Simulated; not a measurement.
# C2H8AsN: rigid torsion scan

A script is to give a rigid torsion scan; the system is C2H8AsN. SMILES: CN(C)[AsH2].

Program: an electronic-structure code through its Python package. Level of theory: B3LYP+D3(BJ)/def2-SVP. These are calculated values, not measurements.

## (1) The system

Bond lengths: C1–N2 1.403 Å, N2–C3 1.444 Å, N2–As4 1.868 Å, C1–H5 1.165 Å, C1–H6 1.128 Å, C1–H7 1.117 Å, C3–H8 1.062 Å, C3–H9 1.114 Å, C3–H10 1.147 Å, As4–H11 1.518 Å, As4–H12 1.609 Å. Angles (14 of 18 angles, heavy atoms first): C1–N2–C3 108.9°, C1–N2–As4 111.0°, C3–N2–As4 109.6°, N2–C1–H5 110.7°, N2–C1–H6 115.0°, N2–C1–H7 113.8°, N2–C3–H8 115.1°, N2–C3–H9 112.7°, N2–C3–H10 111.3°, N2–As4–H11 96.9°, N2–As4–H12 93.9°, H5–C1–H6 104.3°, H5–C1–H7 105.7°, H6–C1–H7 106.6°.

The script holds or builds the structure itself.

## (2) The script

Contents of torsion.py:

```python
'''Rigid torsion scan of C2H8AsN.'''

import warnings

import dft as az
from ase import Atoms

warnings.simplefilter('ignore', az.DeckWarning)

atoms = Atoms(['C', 'N', 'C', 'As', 'H', 'H', 'H', 'H', 'H', 'H', 'H', 'H'], positions=[
    (-0.4395, 1.3028, -0.3426),
    (0.3464, 0.1544, -0.5217),
    (0.8453, -0.2749, 0.764),
    (-0.649, -1.2218, -1.2993),
    (-0.866, 1.6719, -1.3616),
    (0.1107, 2.1977, 0.0692),
    (-1.3267, 1.1425, 0.3173),
    (0.0983, -0.4868, 1.4889),
    (1.5138, -1.1627, 0.6902),
    (1.5265, 0.5193, 1.2328),
    (0.3577, -2.333, -1.0623),
    (-1.4406, -1.5645, 0.0591),
])

# relax first, so that the scan starts from a minimum
first = (
    az.Crystal.molecule_from_ase(atoms).calculation()
    .basis(gaussian='def2-SVP')
    .functional('b3lyp', dispersion='d3bj')
    .relax(force_tolerance=0.02, max_steps=80)
)
atoms.positions = first.run(threads=1).report['positions_ang']

start = atoms.get_dihedral(0, 1, 3, 10)
energies = {}
for turn in range(0, 360, 40):
    turned = atoms.copy()
    turned.set_dihedral(0, 1, 3, 10, start + turn, indices=[3, 10, 11])
    model = (
        az.Crystal.molecule_from_ase(turned).calculation()
        .basis(gaussian='def2-SVP')
        .functional('b3lyp', dispersion='d3bj')
    )
    energies[round((start + turn) % 360)] = model.run(threads=1).report['free_energy_ev']
floor = min(energies.values())
print('dihedral C0-N1-As3-H10 (deg)   E - E(min) (kcal/mol)')
for angle, e in sorted(energies.items()):
    print(f'{angle:8d} {23.060548 * (e - floor):14.3f}  ' + '#' * int(30 * (e - floor) / max(max(energies.values()) - floor, 1e-9)))
```

## (3) What the engine is handed

The package turns the script's settings into the engine's input (first run):

```yaml
crystal:
  periodic: [false, false, false]
  atoms:
    - { symbol: C, position_ang: [-0.4395, 1.3028, -0.3426] }
    - { symbol: "N", position_ang: [0.3464, 0.1544, -0.5217] }
    - { symbol: C, position_ang: [0.8453, -0.2749, 0.764] }
    - { symbol: As, position_ang: [-0.649, -1.2218, -1.2993] }
    - { symbol: H, position_ang: [-0.866, 1.6719, -1.3616] }
    - { symbol: H, position_ang: [0.1107, 2.1977, 0.0692] }
    - { symbol: H, position_ang: [-1.3267, 1.1425, 0.3173] }
    - { symbol: H, position_ang: [0.0983, -0.4868, 1.4889] }
    - { symbol: H, position_ang: [1.5138, -1.1627, 0.6902] }
    - { symbol: H, position_ang: [1.5265, 0.5193, 1.2328] }
    - { symbol: H, position_ang: [0.3577, -2.333, -1.0623] }
    - { symbol: H, position_ang: [-1.4406, -1.5645, 0.0591] }
basis:
  gaussian:
    orbitals: def2-SVP
hamiltonian:
  xc: b3lyp
  dispersion: d3bj
relax:
  f_tol: 0.02
  max_steps: 80
```

## (4) The run

On the command line:

```sh
> python torsion.py
```

The program printed:

```text
dihedral C0-N1-As3-H10 (deg)   E - E(min) (kcal/mol)
      14          5.047  #############################
      54          4.940  #############################
      94          5.107  ##############################
     134          2.910  #################
     174          0.000
     214          2.670  ###############
     254          5.016  #############################
     294          3.114  ##################
     334          2.140  ############
```

It took 2.5 min on 1 thread of Arm Neoverse N1, shared host; peak memory 0.35 GiB.

## (5) The relaxation of run 0, step by step

Relaxation path:

| step | E - E(step 1) (eV) | largest force component (eV/Å) |
| --- | --- | --- |
| 1 | 0.0000 | 3.2770 |
| 2 | -0.3081 | 1.1390 |
| 3 | -0.3516 | 0.2971 |
| 4 | -0.3632 | 0.1468 |
| 5 | -0.3683 | 0.1063 |
| 6 | -0.3692 | 0.0564 |
| 7 | -0.3693 | 0.0091 |

Step 1 is the start.

Before: Bond lengths: C1–N2 1.403 Å, N2–C3 1.444 Å, N2–As4 1.868 Å, C1–H5 1.165 Å, C1–H6 1.128 Å, C1–H7 1.117 Å, C3–H8 1.062 Å, C3–H9 1.114 Å, C3–H10 1.147 Å, As4–H11 1.518 Å, As4–H12 1.609 Å. Angles (14 of 18 angles, heavy atoms first): C1–N2–C3 108.9°, C1–N2–As4 111.0°, C3–N2–As4 109.6°, N2–C1–H5 110.7°, N2–C1–H6 115.0°, N2–C1–H7 113.8°, N2–C3–H8 115.1°, N2–C3–H9 112.7°, N2–C3–H10 111.3°, N2–As4–H11 96.9°, N2–As4–H12 93.9°, H5–C1–H6 104.3°, H5–C1–H7 105.7°, H6–C1–H7 106.6°.

After: Bond lengths: C1–N2 1.452 Å, N2–C3 1.448 Å, N2–As4 1.865 Å, C1–H5 1.101 Å, C1–H6 1.105 Å, C1–H7 1.113 Å, C3–H8 1.113 Å, C3–H9 1.100 Å, C3–H10 1.105 Å, As4–H11 1.532 Å, As4–H12 1.553 Å. Angles (14 of 18 angles, heavy atoms first): C1–N2–C3 113.3°, C1–N2–As4 114.6°, C3–N2–As4 118.0°, N2–C1–H5 110.4°, N2–C1–H6 109.8°, N2–C1–H7 113.8°, N2–C3–H8 113.4°, N2–C3–H9 110.5°, N2–C3–H10 109.8°, N2–As4–H11 94.9°, N2–As4–H12 99.8°, H5–C1–H6 107.6°, H5–C1–H7 107.8°, H6–C1–H7 107.1°.

Run 0 is this relaxation; the runs after it count from 1.

## (6) Run by run

One row for each of the 9 runs:

| run | turn (°) | energy from run 1 (eV) | SCF cycles | CPU time (s) |
| --- | --- | --- | --- | --- |
| 1 | 0 | 0.0000 | 17 | 7.7 |
| 2 | 40 | 0.1158 | 17 | 7.6 |
| 3 | 80 | 0.2175 | 18 | 7.7 |
| 4 | 120 | 0.1351 | 17 | 7.9 |
| 5 | 160 | 0.0928 | 18 | 7.7 |
| 6 | 200 | 0.2188 | 18 | 7.8 |
| 7 | 240 | 0.2142 | 18 | 7.7 |
| 8 | 280 | 0.2215 | 18 | 7.7 |
| 9 | 320 | 0.1262 | 18 | 7.7 |

## (7) Results

| quantity | value |
| --- | --- |
| runs compared | 9 |
| range of energy | 0.221 eV |
| lowest point, turn (°) | 0 |

In words: The lowest point lies at a turn of 0°, the highest 0.221 eV (21.4 kJ/mol) above it at 280°. The grid can miss the true lowest and highest points, and the rest of the molecule is held rigid. Run 0: The relaxation took 6 moves; the largest shift is 0.397 Å, of atom 12 (H). The scan is rigid and the energies are electronic, in a modest basis. With rigid groups the curve can differ much from the relaxed path, the start wasn't checked as a minimum of this torsion, and equivalent turns needn't return to the same energy. b3lyp holds the VWN-RPA fit, as in Gaussian; the form of ORCA and Turbomole is b3lyp5.
